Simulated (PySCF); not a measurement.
# C₇H₁₀: a tour of settings, part 2 of 3

PySCF 2.14.0. Atoms count from 0. The steps go on from the part before.

## (3) Nuclear shieldings: wB97X-D/IGLO-II

What the job is given:

```
{"job": {"kind": "nmr", "xc": "wB97X-D", "basis": "IGLO-II", "pop": false}, "charge": 0, "multiplicity": 1}
C     -2.316616     0.116147    -0.086976
C     -1.229485    -0.912001     0.232718
C      0.143386    -0.374789     0.007187
C      1.076928    -0.821399    -0.848896
C      2.272679    -0.015687    -0.731554
C      2.078489     0.930552     0.195059
C      0.699287     0.801743     0.754338
H     -3.301216    -0.335345     0.010691
H     -2.260114     0.962344     0.593634
H     -2.203190     0.480973    -1.105407
H     -1.370855    -1.794796    -0.394447
H     -1.332703    -1.221908     1.277460
H      0.977674    -1.651395    -1.526054
H      3.164589    -0.178981    -1.310331
H      2.770754     1.687796     0.514392
H      0.114307     1.706106     0.575402
H      0.709088     0.632670     1.832876
```

Method: GIAO wB97X-D/IGLO-II NMR shielding, non-relativistic, gas phase.

Log:

```text
coarse grid: 13808 points
cycle   1  E = -272.6907339637  dE =  1.313e+00  |g| = 3.253e-01  |ddm| = 3.273e+00
cycle   2  E = -272.7103097466  dE = -1.958e-02  |g| = 2.003e-01  |ddm| = 4.453e-01
cycle   3  E = -272.7198022917  dE = -9.493e-03  |g| = 3.819e-02  |ddm| = 1.808e-01
cycle   4  E = -272.7201612151  dE = -3.589e-04  |g| = 1.645e-02  |ddm| = 4.541e-02
cycle   5  E = -272.7202254417  dE = -6.423e-05  |g| = 4.025e-03  |ddm| = 1.567e-02
cycle   6  E = -272.7202308416  dE = -5.400e-06  |g| = 1.030e-03  |ddm| = 4.879e-03
final grid: 132176 points
cycle   7  E = -272.7024107641  dE = -3.671e-04  |g| = 5.169e-03  |ddm| = 4.086e-02
cycle   8  E = -272.7024148413  dE = -4.077e-06  |g| = 3.162e-03  |ddm| = 6.874e-03
cycle   9  E = -272.7024169630  dE = -2.122e-06  |g| = 8.941e-04  |ddm| = 2.794e-03
cycle  10  E = -272.7024171368  dE = -1.738e-07  |g| = 4.177e-04  |ddm| = 1.004e-03
cycle  11  E = -272.7024171790  dE = -4.214e-08  |g| = 5.381e-05  |ddm| = 3.305e-04
cycle  12  E = -272.7024171801  dE = -1.160e-09  |g| = 1.880e-05  |ddm| = 1.064e-04
cycle  13  E = -272.7024171802  dE = -1.103e-10  |g| = 4.339e-06  |ddm| = 2.537e-05
converged SCF energy = -272.7024171802

GIAO shielding tensors (ppm)
atom      isotropic    diamagn.    paramagn.     s11        s22        s33       span
  0 C      170.403     243.337     -72.934    159.529    164.367    187.312     27.783
  1 C      160.102     241.530     -81.428    147.135    159.382    173.787     26.652
  2 C       26.809     255.082    -228.272    -76.438     12.775    144.092    220.530
  3 C       55.623     255.249    -199.626    -38.630     68.439    137.060    175.690
  4 C       49.439     255.811    -206.372    -56.528     56.952    147.893    204.421
  5 C       50.102     256.821    -206.719    -57.889     54.361    153.834    211.724
  6 C      144.940     248.736    -103.796    131.670    143.331    159.819     28.149
  7 H       30.977      29.403       1.574     26.587     28.325     38.019     11.433
  8 H       30.982      30.877       0.105     26.410     30.579     35.957      9.548
  9 H       31.292      30.593       0.699     27.788     29.703     36.386      8.597
 10 H       29.607      31.480      -1.872     24.627     29.558     34.637     10.011
 11 H       29.774      30.746      -0.972     26.190     28.214     34.918      8.728
 12 H       25.830      32.924      -7.093     23.970     24.548     28.973      5.003
 13 H       25.650      30.140      -4.490     24.419     24.693     27.838      3.419
 14 H       25.766      30.253      -4.487     24.684     25.751     26.864      2.180
 15 H       29.116      31.849      -2.732     23.632     29.828     33.888     10.256
 16 H       29.480      31.184      -1.704     24.601     28.768     35.071     10.471
```

It took 35 s on 1 thread of Arm Neoverse V2, shared host; peak memory 0.96 GiB.

Shifts follow as δ = σ(reference) − σ, with reference shieldings (ppm) from runs at the same level and on the same kind of geometry: 1H TMS 32.24, 13C TMS 189.2. The references are single molecules in the gas phase. Atoms listed in one row are averaged.

| atoms | environment | σ (ppm) | δ (ppm) |
| --- | --- | --- | --- |
| C2 | fully substituted alkene carbon | 26.8 | 162.4 |
| C4 | alkene CH | 49.4 | 139.8 |
| C5 | alkene CH | 50.1 | 139.1 |
| C3 | alkene CH | 55.6 | 133.6 |
| C6 | allylic sp3 CH2 | 144.9 | 44.3 |
| C1 | allylic sp3 CH2 | 160.1 | 29.1 |
| C0 | methyl carbon | 170.4 | 18.8 |
| H13 | hydrogen on an alkene CH | 25.65 | 6.59 |
| H14 | hydrogen on an alkene CH | 25.77 | 6.47 |
| H12 | hydrogen on an alkene CH | 25.83 | 6.41 |
| H15, H16 | hydrogen on an allylic sp3 CH2 | 29.30 | 2.94 |
| H10, H11 | hydrogen on an allylic sp3 CH2 | 29.69 | 2.55 |
| H7, H8, H9 | hydrogen on a methyl carbon | 31.08 | 1.16 |

Ring of atoms C2, C3, C4, C5, C6: NICS(0) -2.8, NICS(1) -4.2, NICS(1)zz -9.1 ppm (means of both faces).

The fields below are evaluated on a grid from the run's orbitals.

Frontier orbitals at wB97X-D/IGLO-II, with the share of their density that lies nearest to each atom:

| orbital | energy (eV) | lies on |
| --- | --- | --- |
| HOMO | -7.79 | C2, C5 about 27 % each; C3 17 %; C4 12 % |
| LUMO | 1.45 | C2, C5 about 21 % each; C3, C4 about 12 % each; H15, H16 about 6 % each |

ELF in a plane through or near 10 of the atoms.

Values, 10 rows by 14 columns:
```
0.00 0.00 0.00 0.00 0.00 0.00 0.00 0.00 0.00 0.00 0.00 0.00 0.00 0.00
0.00 0.00 0.00 0.00 0.00 0.00 0.00 0.00 0.00 0.00 0.00 0.00 0.00 0.00
0.00 0.00 0.00 0.18 0.03 0.01 0.39 0.37 0.00 0.08 0.02 0.00 0.00 0.00
0.00 0.00 0.59 1.00 0.84 0.22 0.97 0.95 0.03 0.99 0.89 0.02 0.00 0.00
0.00 0.00 0.11 0.76 0.15 0.82 0.51 0.34 0.10 0.89 0.65 0.77 0.17 0.00
0.00 0.00 0.05 0.36 0.56 0.33 0.54 0.56 0.45 0.70 0.92 1.00 0.66 0.00
0.00 0.00 0.92 1.00 0.69 0.81 0.36 0.31 0.32 0.29 0.04 0.33 0.01 0.00
0.00 0.00 0.19 0.70 0.03 0.77 1.00 0.25 0.17 0.68 0.01 0.00 0.00 0.00
0.00 0.00 0.00 0.00 0.00 0.63 0.93 0.14 0.00 0.00 0.00 0.00 0.00 0.00
0.00 0.00 0.00 0.00 0.00 0.00 0.00 0.00 0.00 0.00 0.00 0.00 0.00 0.00
```
The map spans 11.8 Å across and 9.8 Å up, centred on the molecule. Atoms in the plane (x, y in Å): C0 (2.3, 0.2), C3 (-1.0, -1.2), C4 (-2.3, -0.6), C5 (-2.2, 0.7), H7 (3.3, 0.0), H8 (2.1, 1.3), H12 (-0.8, -2.3), H13 (-3.2, -1.2), H14 (-3.0, 1.4), H15 (-0.3, 1.7).

On the surface of density 0.002 e/bohr³ the electrostatic potential runs from -0.82 V near C4 to 0.79 V near H16.

## (4) Indirect couplings: BP86/def2-SVPD

The job, as its differences from that of step 3:

```diff
@@ -1,2 +1,2 @@
-{"job": {"kind": "nmr", "xc": "wB97X-D", "basis": "IGLO-II", "pop": false}, "charge": 0, "multiplicity": 1}
+{"job": {"kind": "j", "xc": "BP86", "basis": "def2-SVPD"}, "charge": 0, "multiplicity": 1}
 C     -2.316616     0.116147    -0.086976
```

With the program's defaults for keys left out, this is: BP86/def2-SVPD indirect spin-spin coupling, non-relativistic, gas phase.

Log:

```text
coarse grid: 13808 points
cycle   1  E = -272.3750751433  dE =  6.640e-01  |g| = 5.978e-01  |ddm| = 1.324e+01
cycle   2  E = -272.2471386715  dE =  1.279e-01  |g| = 9.115e-01  |ddm| = 4.588e+00
cycle   3  E = -272.4794404691  dE = -2.323e-01  |g| = 7.418e-02  |ddm| = 2.652e+00
cycle   4  E = -272.4799158054  dE = -4.753e-04  |g| = 6.095e-02  |ddm| = 3.951e-01
cycle   5  E = -272.4808598443  dE = -9.440e-04  |g| = 1.848e-02  |ddm| = 1.457e-01
cycle   6  E = -272.4809437466  dE = -8.390e-05  |g| = 6.489e-03  |ddm| = 4.798e-02
cycle   7  E = -272.4809543417  dE = -1.060e-05  |g| = 1.157e-03  |ddm| = 1.533e-02
cycle   8  E = -272.4809545539  dE = -2.122e-07  |g| = 7.791e-04  |ddm| = 3.937e-03
final grid: 132176 points
cycle   9  E = -272.5369213478  dE = -6.725e-05  |g| = 5.515e-03  |ddm| = 3.255e-01
cycle  10  E = -272.5369083338  dE =  1.301e-05  |g| = 8.762e-03  |ddm| = 3.803e-02
cycle  11  E = -272.5369286100  dE = -2.028e-05  |g| = 1.795e-03  |ddm| = 2.411e-02
cycle  12  E = -272.5369294851  dE = -8.751e-07  |g| = 3.252e-04  |ddm| = 5.223e-03
cycle  13  E = -272.5369295124  dE = -2.735e-08  |g| = 7.983e-05  |ddm| = 1.124e-03
cycle  14  E = -272.5369295133  dE = -8.406e-10  |g| = 5.664e-05  |ddm| = 3.261e-04
cycle  15  E = -272.5369295141  dE = -8.289e-10  |g| = 1.626e-05  |ddm| = 1.325e-04
converged SCF energy = -272.5369295141

Indirect spin-spin couplings (Hz)
  i      j    bonds     total        FC       PSO       DSO        SD
  0 C    1 C    1     65.064    64.885    -0.005     0.185         -
  0 C    2 C    2     -6.728    -6.554    -0.214     0.039         -
  0 C    3 C    3      6.140     6.094     0.088    -0.041         -
  0 C    4 C    4     -2.203    -2.191     0.037    -0.050         -
  0 C    5 C    4      2.608     2.640     0.010    -0.042         -
  0 C    6 C    3      1.532     1.560    -0.044     0.016         -
  0 C    7 H    1    151.255   149.567     1.057     0.631         -
  0 C    8 H    1    152.092   150.408     1.002     0.681         -
  0 C    9 H    1    151.874   150.251     0.954     0.670         -
  0 C   10 H    2     -6.350    -6.339     0.171    -0.182         -
  0 C   11 H    2     -7.306    -7.300     0.170    -0.175         -
  0 C   12 H    4     -1.608    -1.570     0.125    -0.163         -
  0 C   13 H    5      0.401     0.462     0.179    -0.240         -
  0 C   14 H    5     -1.066    -1.008     0.154    -0.212         -
  0 C   15 H    4      0.748     0.672    -0.136     0.212         -
  1 C    2 C    1     94.203    95.148    -1.212     0.267         -
  1 C    3 C    2      5.563     5.854    -0.273    -0.018         -
  1 C    4 C    3      8.546     8.592     0.026    -0.072         -
  1 C    5 C    3      3.500     3.604    -0.036    -0.068         -
  1 C    6 C    2      6.365     6.537    -0.179     0.007         -
  1 C    7 H    2     -4.669    -4.671     0.172    -0.169         -
  1 C    8 H    2     -5.898    -5.925     0.173    -0.146         -
  1 C    9 H    2     -6.066    -6.099     0.175    -0.142         -
  1 C   10 H    1    153.297   151.555     0.830     0.913         -
  1 C   11 H    1    152.089   150.317     0.857     0.915         -
  1 C   12 H    3      4.527     4.621    -0.064    -0.030         -
  1 C   13 H    4      0.206     0.311     0.226    -0.331         -
  1 C   14 H    4      0.765     0.884     0.214    -0.332         -
  1 C   15 H    3      0.589     0.630    -0.012    -0.030         -
  1 C   16 H    3      1.061     1.066    -0.002    -0.002         -
  2 C    3 C    1    159.002   166.443    -7.701     0.260         -
  2 C    4 C    2      2.766     2.857    -0.103     0.012         -
  2 C    5 C    2      8.527     8.982    -0.487     0.033         -
  2 C    6 C    1     80.946    82.432    -1.764     0.278         -
  2 C    7 H    3     10.949    11.084     0.209    -0.343         -
  2 C    8 H    3      2.212     2.267    -0.160     0.104         -
  2 C    9 H    3      3.116     3.028    -0.096     0.184         -
  2 C   10 H    2     -6.650    -6.348    -0.324     0.022         -
  2 C   11 H    2    -11.478   -11.418    -0.101     0.040         -
  2 C   12 H    2      0.989     2.563    -1.193    -0.381         -
  2 C   13 H    3      8.487     8.817     0.189    -0.519         -
  2 C   14 H    3      4.882     5.139     0.214    -0.471         -
  2 C   15 H    2     -6.433    -6.387    -0.063     0.017         -
  2 C   16 H    2     -5.935    -5.856    -0.080     0.001         -
  3 C    4 C    1    109.052   111.545    -2.735     0.242         -
  3 C    5 C    2      1.890     1.943    -0.049    -0.005         -
  3 C    6 C    2     11.970    12.220    -0.257     0.007         -
  3 C    7 H    4      0.404     0.452     0.230    -0.278         -
  3 C    8 H    4     -0.313    -0.273     0.209    -0.249         -
  3 C    9 H    4     -0.260    -0.268    -0.008     0.016         -
  3 C   10 H    3      5.359     5.599    -0.365     0.125         -
  3 C   11 H    3      6.928     7.076     0.162    -0.311         -
  3 C   12 H    1    197.525   196.355     0.196     0.974         -
  3 C   13 H    2      4.906     5.499    -0.265    -0.328         -
  3 C   14 H    3     10.707    11.021     0.246    -0.560         -
  3 C   15 H    3      3.646     3.905     0.105    -0.364         -
  3 C   16 H    3      3.685     3.943     0.124    -0.382         -
  4 C    5 C    1    157.085   164.759    -7.883     0.209         -
  4 C    6 C    2      6.300     6.597    -0.296    -0.002         -
  4 C    7 H    5      0.191     0.271     0.185    -0.265         -
  4 C    9 H    5      0.159     0.204     0.051    -0.095         -
  4 C   10 H    4     -0.450    -0.359     0.159    -0.249         -
  4 C   11 H    4     -2.334    -2.210     0.161    -0.285         -
  4 C   12 H    2      4.860     5.447    -0.262    -0.325         -
  4 C   13 H    1    198.435   197.403     0.134     0.897         -
  4 C   14 H    2      3.008     4.565    -1.037    -0.520         -
  4 C   15 H    3      5.450     5.727     0.102    -0.379         -
  4 C   16 H    3      5.588     5.868     0.116    -0.396         -
  5 C    6 C    1     81.417    82.685    -1.504     0.236         -
  5 C   11 H    4      2.316     2.389     0.160    -0.233         -
  5 C   12 H    3      9.815    10.132     0.254    -0.572         -
  5 C   13 H    2      1.480     3.057    -1.058    -0.519         -
  5 C   14 H    1    199.729   198.691     0.153     0.884         -
  5 C   15 H    2     -7.791    -7.726     0.025    -0.090         -
  5 C   16 H    2     -7.401    -7.304     0.015    -0.112         -
  6 C    7 H    4     -0.177    -0.105     0.184    -0.256         -
  6 C    8 H    4      0.244     0.151    -0.171     0.265         -
  6 C   10 H    3      6.585     6.728     0.250    -0.393         -
  6 C   11 H    3      1.654     1.645    -0.026     0.035         -
  6 C   12 H    3      9.392     9.650     0.274    -0.532         -
  6 C   13 H    3     10.604    10.859     0.284    -0.539         -
  6 C   14 H    2      7.602     7.924    -0.017    -0.305         -
  6 C   15 H    1    151.800   149.929     0.849     1.022         -
  6 C   16 H    1    152.337   150.482     0.852     1.003         -
  7 H    8 H    2    -12.228   -11.750     2.126    -2.604         -
  7 H    9 H    2    -12.373   -11.873     2.143    -2.643         -
  7 H   10 H    3      2.965     3.012     0.276    -0.322         -
  7 H   11 H    3      1.936     2.059     0.429    -0.552         -
  7 H   12 H    5     -0.288    -0.092     0.607    -0.803         -
  7 H   14 H    6     -0.326    -0.065     0.744    -1.004         -
  8 H    9 H    2    -11.941   -11.489     2.049    -2.500         -
  8 H   10 H    3      9.833    10.637     1.971    -2.775         -
  8 H   11 H    3      3.494     3.528     0.259    -0.293         -
  8 H   12 H    5     -0.265     0.051     0.862    -1.178         -
  8 H   13 H    6     -0.292    -0.013     0.685    -0.964         -
  8 H   15 H    5      0.396    -0.172    -1.659     2.226         -
  8 H   16 H    5      0.153     0.010    -0.364     0.507         -
  9 H   10 H    3      2.037     2.155     0.430    -0.548         -
  9 H   11 H    3      9.628    10.436     1.990    -2.797         -
  9 H   13 H    6     -0.211    -0.019     0.457    -0.649         -
  9 H   14 H    6     -0.162     0.034     0.515    -0.711         -
  9 H   15 H    5      0.247     0.053    -0.534     0.728         -
  9 H   16 H    5     -0.255     0.013     0.766    -1.034         -
 10 H   11 H    2    -12.337   -11.979     1.713    -2.070         -
 10 H   12 H    4      0.160    -0.182    -0.961     1.303         -
 10 H   13 H    5     -0.255     0.021     0.711    -0.987         -
 10 H   15 H    4     -0.846    -0.400     1.107    -1.553         -
 10 H   16 H    4     -0.658    -0.257     1.026    -1.426         -
 11 H   12 H    4     -1.863    -1.537     0.806    -1.132         -
 11 H   14 H    5     -1.224    -0.939     0.785    -1.069         -
 11 H   15 H    4      0.328     0.502     0.447    -0.621         -
 11 H   16 H    4      0.504     0.220    -0.736     1.020         -
 12 H   13 H    3      1.950     2.151     0.536    -0.738         -
 12 H   14 H    4      0.260     0.951     1.429    -2.120         -
 12 H   15 H    4     -1.719    -1.106     1.294    -1.907         -
 12 H   16 H    4     -1.572    -0.957     1.314    -1.929         -
 13 H   14 H    3      4.379     4.906     0.597    -1.124         -
 13 H   15 H    4     -2.224    -1.618     1.277    -1.883         -
 13 H   16 H    4     -2.149    -1.537     1.299    -1.910         -
 14 H   15 H    3      1.217     1.426     0.628    -0.837         -
 14 H   16 H    3      1.203     1.425     0.651    -0.872         -
 15 H   16 H    2    -18.422   -18.194     1.677    -1.905         -
```

Run time: 36 s. Hardware: 1 thread of Arm Neoverse V2, shared host; peak memory 0.78 GiB.

The basis is not made for couplings: without tight functions at the nuclei these values are rough.

In short: J(C5,H14) 199.7 Hz, J(C4,H13) 198.4 Hz, J(C3,H12) 197.5 Hz (means over like pairs).

(Part 2 of 3 ends here.)
